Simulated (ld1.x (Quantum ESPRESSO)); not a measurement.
# Pseudopotential generation for antimony: TM, PBE, part 2 of 2

Aim: build the potential from the settings below, then test how well it stands in for the atom: other configurations, scattering, ghost states and the plane-wave cutoff that it needs.

ld1.x (Quantum ESPRESSO) 7.5; PBE, scalar-relativistic. The steps go on from the part before.

### 3 Transferability test

Sb.test.in reads:

```
 &input
   title='Sb', zed=51., rel=1, dft='PBE', iswitch=2,
   config='[Kr] 4d10 5s2 5p1'
 /
 &test
   file_pseudo='Sb.UPF', nconf=8,
   configts(1)='4s2 4p6 4d10 5s2 5p1',
   configts(2)='4s2 4p6 4d10 5s2 5p3',
   configts(3)='4s2 4p6 4d10 5s2 5p2',
   configts(4)='4s2 4p6 4d10 5s2 5p0',
   configts(5)='4s2 4p6 4d10 5s1 5p4',
   configts(6)='4s2 4p6 4d10 5s0 5p5',
   configts(7)='4s2 4p6 4d10 5s1 5p3',
   configts(8)='4s2 4p6 4d9 5s2 5p3'
 /
```

The run is started by

```sh
$ ld1.x < Sb.test.in > Sb.test.out
```

Sb.test.out, the pseudopotential blocks:

```text
     ---------------------- Testing the pseudopotential ----------------------

     Sb
     scalar relativistic calculation

     atomic number is 51.00   valence charge is 23.00
     dft =PBE   lsd =0 sic =0 latt =0  beta=0.20 tr2=1.0E-14
     mesh =1243 r(mesh) =  98.80758 xmin = -7.00 dx = 0.01250

     n l     nl             e AE (Ry)        e PS (Ry)    De AE-PS (Ry)
     1 0     4S   1( 2.00)      -12.29454      -12.29467        0.00013
     2 1     4P   1( 6.00)       -8.83594       -8.83601        0.00007
     3 2     4D   1(10.00)       -3.81151       -3.81154        0.00003
     2 0     5S   1( 2.00)       -2.16204       -2.21142        0.04938  !
     3 1     5P   1( 1.00)       -1.47592       -1.50009        0.02416  !

     eps = 7.9E-16  iter = 20

     Etot =  -12961.123165 Ry,   -6480.561582 Ha, -176345.064311 eV
     Etotps =  -478.711910 Ry,    -239.355955 Ha,   -6513.207340 eV

     Ekin =     174.346570 Ry,      87.173285 Ha,    2372.105934 eV
     Encl =    -962.103272 Ry,    -481.051636 Ha,  -13090.081872 eV
     Ehrt =     368.367335 Ry,     184.183667 Ha,    5011.892915 eV
     Ecxc =     -37.220294 Ry,     -18.610147 Ha,    -506.407897 eV
     Epseu=     -22.102249 Ry,     -11.051125 Ha,    -300.716420 eV

     ---------------------- End of pseudopotential test ----------------------

     ---------------------- Testing the pseudopotential ----------------------

     Sb
     scalar relativistic calculation

     atomic number is 51.00   valence charge is 23.00
     dft =PBE   lsd =0 sic =0 latt =0  beta=0.20 tr2=1.0E-14
     mesh =1243 r(mesh) =  98.80758 xmin = -7.00 dx = 0.01250

     n l     nl             e AE (Ry)        e PS (Ry)    De AE-PS (Ry)
     1 0     4S   1( 2.00)      -10.93910      -10.91869       -0.02041  !
     2 1     4P   1( 6.00)       -7.48121       -7.46107       -0.02015  !
     3 2     4D   1(10.00)       -2.46278       -2.44356       -0.01923  !
     2 0     5S   1( 2.00)       -0.94302       -0.97277        0.02974  !
     3 1     5P   1( 3.00)       -0.35484       -0.36226        0.00743  !

     eps = 7.1E-16  iter = 24

     Etot =  -12962.908074 Ry,   -6481.454037 Ha, -176369.349231 eV
     Etotps =  -480.527733 Ry,    -240.263867 Ha,   -6537.912873 eV
     dEtot_ae =      -1.784909 Ry
     dEtot_ps =      -1.815823 Ry,   Delta E=       0.030915 Ry

     Ekin =     175.512515 Ry,      87.756257 Ha,    2387.969414 eV
     Encl =    -993.728545 Ry,    -496.864272 Ha,  -13520.365630 eV
     Ehrt =     398.074683 Ry,     199.037342 Ha,    5416.081980 eV
     Ecxc =     -38.232983 Ry,     -19.116492 Ha,    -520.186237 eV
     Epseu=     -22.153403 Ry,     -11.076701 Ha,    -301.412400 eV

     ---------------------- End of pseudopotential test ----------------------

     ---------------------- Testing the pseudopotential ----------------------

     Sb
     scalar relativistic calculation

     atomic number is 51.00   valence charge is 23.00
     dft =PBE   lsd =0 sic =0 latt =0  beta=0.20 tr2=1.0E-14
     mesh =1243 r(mesh) =  98.80758 xmin = -7.00 dx = 0.01250

     n l     nl             e AE (Ry)        e PS (Ry)    De AE-PS (Ry)
     1 0     4S   1( 2.00)      -11.56579      -11.55454       -0.01125  !
     2 1     4P   1( 6.00)       -8.10774       -8.09666       -0.01108  !
     3 2     4D   1(10.00)       -3.08747       -3.07702       -0.01046  !
     2 0     5S   1( 2.00)       -1.51689       -1.55555        0.03865  !
     3 1     5P   1( 2.00)       -0.88146       -0.89642        0.01496  !

     eps = 6.3E-16  iter = 22

     Etot =  -12962.296789 Ry,   -6481.148394 Ha, -176361.032276 eV
     Etotps =  -479.905233 Ry,    -239.952617 Ha,   -6529.443331 eV
     dEtot_ae =      -1.173624 Ry
     dEtot_ps =      -1.193323 Ry,   Delta E=       0.019700 Ry

     Ekin =     175.078628 Ry,      87.539314 Ha,    2382.066082 eV
     Encl =    -979.103918 Ry,    -489.551959 Ha,  -13321.387449 eV
     Ehrt =     384.012880 Ry,     192.006440 Ha,    5224.761401 eV
     Ecxc =     -37.762319 Ry,     -18.881160 Ha,    -513.782527 eV
     Epseu=     -22.130503 Ry,     -11.065252 Ha,    -301.100838 eV

     ---------------------- End of pseudopotential test ----------------------

     ---------------------- Testing the pseudopotential ----------------------

     Sb
     scalar relativistic calculation

     atomic number is 51.00   valence charge is 23.00
     dft =PBE   lsd =0 sic =0 latt =0  beta=0.20 tr2=1.0E-14
     mesh =1243 r(mesh) =  98.80758 xmin = -7.00 dx = 0.01250

     n l     nl             e AE (Ry)        e PS (Ry)    De AE-PS (Ry)
     1 0     4S   1( 2.00)      -13.10508      -13.11930        0.01422  !
     2 1     4P   1( 6.00)       -9.64541       -9.65913        0.01372  !
     3 2     4D   1(10.00)       -4.61393       -4.62650        0.01257  !
     2 0     5S   1( 2.00)       -2.85948       -2.92181        0.06233  !
     3 1     5P   1( 0.00)       -2.12122       -2.15676        0.03554  !

     eps = 4.4E-15  iter = 15

     Etot =  -12959.328843 Ry,   -6479.664422 Ha, -176320.651321 eV
     Etotps =  -476.887483 Ry,    -238.443741 Ha,   -6488.384748 eV
     dEtot_ae =       1.794322 Ry
     dEtot_ps =       1.824427 Ry,   Delta E=      -0.030105 Ry

     Ekin =     173.307387 Ry,      86.653694 Ha,    2357.967128 eV
     Encl =    -943.189436 Ry,    -471.594718 Ha,  -12832.746016 eV
     Ehrt =     351.702035 Ry,     175.851017 Ha,    4785.149953 eV
     Ecxc =     -36.638982 Ry,     -18.319491 Ha,    -498.498752 eV
     Epseu=     -22.068487 Ry,     -11.034243 Ha,    -300.257062 eV

     ---------------------- End of pseudopotential test ----------------------

     ---------------------- Testing the pseudopotential ----------------------

     Sb
     scalar relativistic calculation

     atomic number is 51.00   valence charge is 23.00
     dft =PBE   lsd =0 sic =0 latt =0  beta=0.20 tr2=1.0E-14
     mesh =1243 r(mesh) =  98.80758 xmin = -7.00 dx = 0.01250

     n l     nl             e AE (Ry)        e PS (Ry)    De AE-PS (Ry)
     1 0     4S   1( 2.00)      -11.04695      -11.02972       -0.01722  !
     2 1     4P   1( 6.00)       -7.58843       -7.57122       -0.01720  !
     3 2     4D   1(10.00)       -2.56549       -2.54860       -0.01689  !
     2 0     5S   1( 1.00)       -1.00144       -1.03322        0.03178  !
     3 1     5P   1( 4.00)       -0.39734       -0.40596        0.00861  !

     eps = 2.3E-15  iter = 24

     Etot =  -12962.311861 Ry,   -6481.155930 Ha, -176361.237344 eV
     Etotps =  -479.908721 Ry,    -239.954360 Ha,   -6529.490785 eV
     dEtot_ae =      -1.188696 Ry
     dEtot_ps =      -1.196811 Ry,   Delta E=       0.008115 Ry

     Ekin =     176.091234 Ry,      88.045617 Ha,    2395.843296 eV
     Encl =    -991.328248 Ry,    -495.664124 Ha,  -13487.707925 eV
     Ehrt =     395.859504 Ry,     197.929752 Ha,    5385.942929 eV
     Ecxc =     -38.126131 Ry,     -19.063066 Ha,    -518.732439 eV
     Epseu=     -22.405080 Ry,     -11.202540 Ha,    -304.836646 eV

     ---------------------- End of pseudopotential test ----------------------

     ---------------------- Testing the pseudopotential ----------------------

     Sb
     scalar relativistic calculation

     atomic number is 51.00   valence charge is 23.00
     dft =PBE   lsd =0 sic =0 latt =0  beta=0.20 tr2=1.0E-14
     mesh =1243 r(mesh) =  98.80758 xmin = -7.00 dx = 0.01250

     n l     nl             e AE (Ry)        e PS (Ry)    De AE-PS (Ry)
     1 0     4S   1( 2.00)      -11.14965      -11.13543       -0.01422  !
     2 1     4P   1( 6.00)       -7.69044       -7.67595       -0.01449  !
     3 2     4D   1(10.00)       -2.66291       -2.64813       -0.01478  !
     2 0     5S   1( 0.00)       -1.05555       -1.08921        0.03366  !
     3 1     5P   1( 5.00)       -0.43686       -0.44657        0.00971  !

     eps = 4.6E-15  iter = 26

     Etot =  -12961.700416 Ry,   -6480.850208 Ha, -176352.918216 eV
     Etotps =  -479.273674 Ry,    -239.636837 Ha,   -6520.850530 eV
     dEtot_ae =      -0.577251 Ry
     dEtot_ps =      -0.561764 Ry,   Delta E=      -0.015487 Ry

     Ekin =     176.708286 Ry,      88.354143 Ha,    2404.238706 eV
     Encl =    -989.055860 Ry,    -494.527930 Ha,  -13456.790516 eV
     Ehrt =     393.779039 Ry,     196.889519 Ha,    5357.636761 eV
     Ecxc =     -38.031433 Ry,     -19.015716 Ha,    -517.444006 eV
     Epseu=     -22.673705 Ry,     -11.336853 Ha,    -308.491475 eV

     ---------------------- End of pseudopotential test ----------------------

     ---------------------- Testing the pseudopotential ----------------------

     Sb
     scalar relativistic calculation

     atomic number is 51.00   valence charge is 23.00
     dft =PBE   lsd =0 sic =0 latt =0  beta=0.20 tr2=1.0E-14
     mesh =1243 r(mesh) =  98.80758 xmin = -7.00 dx = 0.01250

     n l     nl             e AE (Ry)        e PS (Ry)    De AE-PS (Ry)
     1 0     4S   1( 2.00)      -11.67488      -11.66694       -0.00794  !
     2 1     4P   1( 6.00)       -8.21613       -8.20811       -0.00801  !
     3 2     4D   1(10.00)       -3.19116       -3.18314       -0.00802  !
     2 0     5S   1( 1.00)       -1.57755       -1.61837        0.04082  !
     3 1     5P   1( 3.00)       -0.92940       -0.94579        0.01639  !

     eps = 2.2E-15  iter = 22

     Etot =  -12961.654969 Ry,   -6480.827485 Ha, -176352.299875 eV
     Etotps =  -479.239302 Ry,    -239.619651 Ha,   -6520.382874 eV
     dEtot_ae =      -0.531804 Ry
     dEtot_ps =      -0.527392 Ry,   Delta E=      -0.004412 Ry

     Ekin =     175.688478 Ry,      87.844239 Ha,    2390.363515 eV
     Encl =    -976.679748 Ry,    -488.339874 Ha,  -13288.404934 eV
     Ehrt =     381.799356 Ry,     190.899678 Ha,    5194.644874 eV
     Ecxc =     -37.646375 Ry,     -18.823187 Ha,    -512.205024 eV
     Epseu=     -22.401013 Ry,     -11.200506 Ha,    -304.781306 eV

     ---------------------- End of pseudopotential test ----------------------

     ---------------------- Testing the pseudopotential ----------------------

     Sb
     scalar relativistic calculation

     atomic number is 51.00   valence charge is 23.00
     dft =PBE   lsd =0 sic =0 latt =0  beta=0.20 tr2=1.0E-14
     mesh =1243 r(mesh) =  98.80758 xmin = -7.00 dx = 0.01250

     n l     nl             e AE (Ry)        e PS (Ry)    De AE-PS (Ry)
     1 0     4S   1( 2.00)      -12.11725      -12.08049       -0.03677  !
     2 1     4P   1( 6.00)       -8.63628       -8.60172       -0.03456  !
     3 2     4D   1( 9.00)       -3.55367       -3.52285       -0.03083  !
     2 0     5S   1( 2.00)       -1.68284       -1.72350        0.04066  !
     3 1     5P   1( 3.00)       -0.99256       -1.00867        0.01611  !

     eps = 1.0E-15  iter = 24

     Etot =  -12959.914075 Ry,   -6479.957037 Ha, -176328.613802 eV
     Etotps =  -477.557623 Ry,    -238.778811 Ha,   -6497.502463 eV
     dEtot_ae =       1.209090 Ry
     dEtot_ps =       1.154287 Ry,   Delta E=       0.054803 Ry

     Ekin =     171.315334 Ry,      85.657667 Ha,    2330.863856 eV
     Encl =    -965.101607 Ry,    -482.550804 Ha,  -13130.876299 eV
     Ehrt =     374.819317 Ry,     187.409659 Ha,    5099.676606 eV
     Ecxc =     -36.915065 Ry,     -18.457532 Ha,    -502.255041 eV
     Epseu=     -21.675602 Ry,     -10.837801 Ha,    -294.911585 eV

     ---------------------- End of pseudopotential test ----------------------
```

The tests as a table, with energies relative to 4s2 4p6 4d10 5s2 5p1.

| valence configuration | charge | ΔE all-electron (eV) | error AE − PS (meV) |
| --- | --- | --- | --- |
| 4s2 4p6 4d10 5s2 5p3 | 0 | -24.285 | +421 |
| 4s2 4p6 4d10 5s2 5p2 | +1 | -15.968 | +268 |
| 4s2 4p6 4d10 5s2 5p0 | +3 | 24.413 | -410 |
| 4s2 4p6 4d10 5s1 5p4 | 0 | -16.173 | +110 |
| 4s2 4p6 4d10 5s0 5p5 | 0 | -7.854 | -211 |
| 4s2 4p6 4d10 5s1 5p3 | +1 | -7.236 | -60 |
| 4s2 4p6 4d9 5s2 5p3 | +1 | 16.451 | +746 |

### 4 Does it scatter like the atom?

Taken from the files of the generation run. The phase is arctan(r·u′/u) with u = r·R, unwrapped, with energies in Ry. A pole is an energy at which the radial function vanishes at the test radius. The pseudo phase is shifted by a multiple of π to meet the all-electron one at the reference energy. Levels narrower than the energy grid can be missing from the poles. The last column is the largest difference on the grid between −1 and +1 Ry.

| channel | radius (bohr) | reference (Ry) | poles AE | poles PS | window around the reference with phases within 0.05 rad (Ry) | largest difference near zero (rad) |
| --- | --- | --- | --- | --- | --- | --- |
| s | 1.21 | -12.29 | -9.80 | -9.83 | below 0.3 | 0.062 |
| p | 1.21 | -8.84 | -5.55 | -5.62 | below 2.4 | 0.029 |
| d | 1.21 | -3.81 | 0.89 | 0.79 | the whole range | 0.005 |

Phases (rad) along the scan:

| E (Ry) | s AE | s PS | p AE | p PS |
| --- | --- | --- | --- | --- |
| -14.00 | 0.063 | 0.054 | 1.121 | 1.117 |
| -13.04 | -0.897 | -0.899 | 1.024 | 1.018 |
| -12.08 | -1.297 | -1.297 | 0.842 | 0.835 |
| -11.12 | -1.460 | -1.461 | 0.437 | 0.426 |
| -10.16 | -1.548 | -1.549 | -0.383 | -0.389 |
| -9.20 | -1.603 | -1.606 | -1.027 | -1.028 |
| -8.24 | -1.644 | -1.647 | -1.307 | -1.307 |
| -7.28 | -1.677 | -1.681 | -1.444 | -1.445 |
| -6.32 | -1.704 | -1.710 | -1.525 | -1.528 |
| -5.36 | -1.730 | -1.738 | -1.580 | -1.584 |
| -4.40 | -1.755 | -1.765 | -1.622 | -1.627 |
| -3.44 | -1.780 | -1.794 | -1.655 | -1.663 |
| -2.48 | -1.807 | -1.825 | -1.685 | -1.695 |
| -1.52 | -1.836 | -1.861 | -1.712 | -1.726 |
| -0.56 | -1.869 | -1.905 | -1.738 | -1.756 |
| 0.40 | -1.908 | -1.959 | -1.765 | -1.790 |
| 1.36 | -1.956 | -2.032 | -1.793 | -1.827 |
| 2.32 | -2.017 | -2.134 | -1.824 | -1.872 |
| 3.28 | -2.098 | -2.289 | -1.859 | -1.929 |
| 4.24 | -2.211 | -2.539 | -1.902 | -2.007 |

### 5 Plane-wave convergence, by spherical Bessel functions

This step uses the generator's waves and projectors in a separate script. Basis: spherical Bessel functions vanishing at 20 bohr, q² up to the cutoff; potential fixed at the reference.

All-electron valence levels (Ry): 4p -8.8359, 5p -1.4759, 4d -3.8115, 4s -12.2945, 5s -2.1620. The lowest levels of each channel (Ry) by cutoff; the last column sums, over occupied levels, occupation times the distance from the level at 400 Ry. A positive value at high cutoff is not a bound level.

| cutoff (Ry) | p #1 | p #2 | d #1 | s #1 | s #2 | f #1 | Σ f·Δε (mRy) |
| --- | --- | --- | --- | --- | --- | --- | --- |
| 8 | -4.8432 | -0.9688 | -1.2370 | -10.5108 | -1.7934 | -0.3290 | 54637.1 |
| 15 | -7.2879 | -1.2442 | -1.7943 | -11.0193 | -2.0212 | -0.3325 | 32647.7 |
| 25 | -8.5154 | -1.4199 | -2.6045 | -11.1468 | -2.0431 | -0.3343 | 16706.8 |
| 40 | -8.7813 | -1.4910 | -3.4057 | -11.8189 | -2.1149 | -0.3353 | 5540.0 |
| 55 | -8.7876 | -1.4983 | -3.6885 | -12.1564 | -2.1780 | -0.3357 | 1866.9 |
| 90 | -8.8295 | -1.4992 | -3.8068 | -12.2329 | -2.2045 | -0.3358 | 224.8 |
| 120 | -8.8342 | -1.4999 | -3.8114 | -12.2613 | -2.2060 | -0.3358 | 90.3 |
| 180 | -8.8357 | -1.5001 | -3.8115 | -12.2920 | -2.2110 | -0.3358 | 8.5 |
| 260 | -8.8360 | -1.5001 | -3.8115 | -12.2938 | -2.2113 | -0.3358 | 2.1 |
| 300 | -8.8360 | -1.5001 | -3.8115 | -12.2945 | -2.2114 | -0.3358 | 0.3 |
| 400 | -8.8360 | -1.5001 | -3.8115 | -12.2946 | -2.2114 | -0.3358 | 0.0 |

The sum stays within 10 mRy from 180 Ry and within 1 mRy from 300 Ry. The sum leaves out empty levels, which can need more. Ghost test: no level below the all-electron spectrum of its channel (p, d, s, f tested).

### 6 Summary of results

The summary covers parts 1 to 2.

```
                                                quantity                              value
               cutoffs for 10 and 1 mRy, occupied levels                  180 Ry and 300 Ry
                                            bound ghosts                         none found
                       largest miss of a reference level                       672 meV (5s)
                            largest test error (AE − PS)  +746 meV, for 4s2 4p6 4d9 5s2 5p3
largest phase difference near zero energy, channels read                          0.062 rad
```

In words: Already in the reference configuration the 5s level is off by 672 meV; it has no partial wave or projector of its own. By total energies transferability is poor: the largest error is 746 meV on 16.5 eV, for 4s2 4p6 4d9 5s2 5p3. By its cutoff, 180 Ry for the looser tolerance, it is very hard. The slowest occupied level is 4s: taken alone it needs 260 Ry to come within 1 mRy, against 180 Ry for 5s. The Bessel-basis test finds no level below the valence levels. Near zero energy the largest phase difference among the channels read is 0.06 rad, in the s channel. All of this concerns the isolated atom, not yet a solid.

The run behind this took 1.7 s on one thread (processor not recorded).
